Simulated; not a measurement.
# RuF5: one candidate of a structure search

Where does this trial cell of RuF5 go when cell and atoms are let free?

Program: an electronic-structure code. Level of theory: DFT PBE, scalar-relativistic, plane waves, PAW. These are calculated values, not measurements.

### Step 1. The starting structure

It takes space group P4/mmm (No. 123, tetragonal). The conventional cell has a = 4.028 Å, b = 4.028 Å, c = 5.233 Å, α = 90.00°, β = 90.00°, γ = 90.00°. Ru (site symmetry 4/mmm) is surrounded by 6 F at 2.01 to 2.16 Å. Around F (site symmetry mmm) lie 2 Ru at 2.01 Å and 2 F at 2.01 Å. Around F (site symmetry 4mm) lie 1 F at 0.92 Å. Around F (site symmetry 4/mmm) lie 4 F at 2.01 Å.

Coordinates:

```xyz
6
Lattice="4.0285 0.0000 0.0000 0.0000 4.0285 0.0000 0.0000 0.0000 5.2335" Properties=species:S:1:pos:R:3 pbc="T T T"
Ru    2.0142    2.0142    2.6167
F     0.0000    2.0142    2.6167
F     2.0142    0.0000    2.6167
F     2.0142    2.0142    0.4593
F     2.0142    2.0142    4.7741
F     0.0000    0.0000    2.6167
```

The cell is invented: random cell by space group and Wyckoff sites (P4/mmm, No. 123). Its size is a rough estimate.

### Step 2. Probe: one point on a coarse mesh

Contents of input.yaml:

```yaml
crystal:
  lattice:
    - [4.02847381, 0.0, 0.0]
    - [0.0, 4.02847381, 0.0]
    - [0.0, 0.0, 5.23347576]
  atoms:
    - { symbol: Ru, position: [0.5, 0.5, 0.5], spin: 1.0 }
    - { symbol: F, position: [0.0, 0.5, 0.5] }
    - { symbol: F, position: [0.5, 0.0, 0.5] }
    - { symbol: F, position: [0.5, 0.5, 0.08777062] }
    - { symbol: F, position: [0.5, 0.5, 0.91222938] }
    - { symbol: F, position: [0.0, 0.0, 0.5] }
basis:
  ecutwfc: 420
kpoints:
  mp_grid: { grid: [4, 4, 4] }
hamiltonian:
  xc: pbe
scf:
  occupations: { method: gaussian, width: 0.1 }
  lower_state_search: "off"
output:
  forces: true
  stress: true
  eigenvalues: true
  populations: true
magnetization:
  spin_polarized: true
```

The run is started by

```
$ dft run input.yaml --threads 1 --pin off --max-ram 2560MiB --backend cpu --events-out ev --progress --plain --runs-dir out
```

The program printed (excerpt; [...] marks lines left out):

```text
[...]
SCF converged after 32 iterations
Magnetization: 2.9520 μB (26.9760 up, 24.0240 down)
Absolute magnetization: 2.9774 μB (∫|ρ↑−ρ↓|, with the PAW one-centre terms)
Spin contamination: 0.0049 ħ² per cell (⟨S²⟩ above its minimum at these occupations)
Per-site moments (μB) at R_I (Å): [(1.6077753131303405, 0.8308727233125001), (0.1784169460522014, 0.8308727233125001), (0.17841694605220093, 0.8308727233125001), (0.027965931173682842, 0.37895996507339125), (0.027965931173682897, 0.37895996507339125), (0.2822215636584908, 0.8308727233125001)]
Free energy (F): -9892.258878 eV
[...]
E sigma→0 (E₀):  -9892.250420 eV
Entropy (-TS):   -0.016916 eV (-2.819 meV/atom)
[...]
  atom   4  F      0.00000000     0.00000000    91.16789494
  atom   5  F     -0.00000000     0.00000000   -91.16789494
  atom   6  F      0.00000000     0.00000000     0.00000000
[...]
--- Stress (GPa, compression-positive) ---
       16.898514      -0.000000       0.000000
       -0.000000      16.898514       0.000000
        0.000000       0.000000     181.462137
  P = ⅓ Tr σ = 71.7531 GPa (717.531 kbar)
--- Band table (eV; the first three rows and the last of 36) ---
[...]
--- Löwdin populations: 6 sites ---
  site symbol       q [e]    m [muB]
     0     Ru     14.7974     2.1292
     1      F      7.3647     0.1879
     2      F      7.3647     0.1879
     3      F      6.8235     0.0562
     4      F      6.8235     0.0562
     5      F      7.4952     0.2948
  spilling = 0.006490 (of n_electrons = 51.000000)
```

It took 21 s on 1 thread of Arm Neoverse V1, shared host; peak memory 0.36 GiB.

Site by site:

```
atom  moment in the atom's sphere (μB)  Löwdin electrons
 Ru1                              1.61             14.80
  F2                              0.18              7.36
  F3                              0.18              7.36
  F4                              0.03              6.82
  F5                              0.03              6.82
  F6                              0.28              7.50
```

The Löwdin counts miss 0.33 of the 51 electrons, which the atomic orbitals do not span, so they are no charges.

The probe gives pressure 71.8 GPa, largest force 91.17 eV/Å, gap on this mesh none (metal). A cheap, loose relaxation comes first.

[end of part 1 of 4]
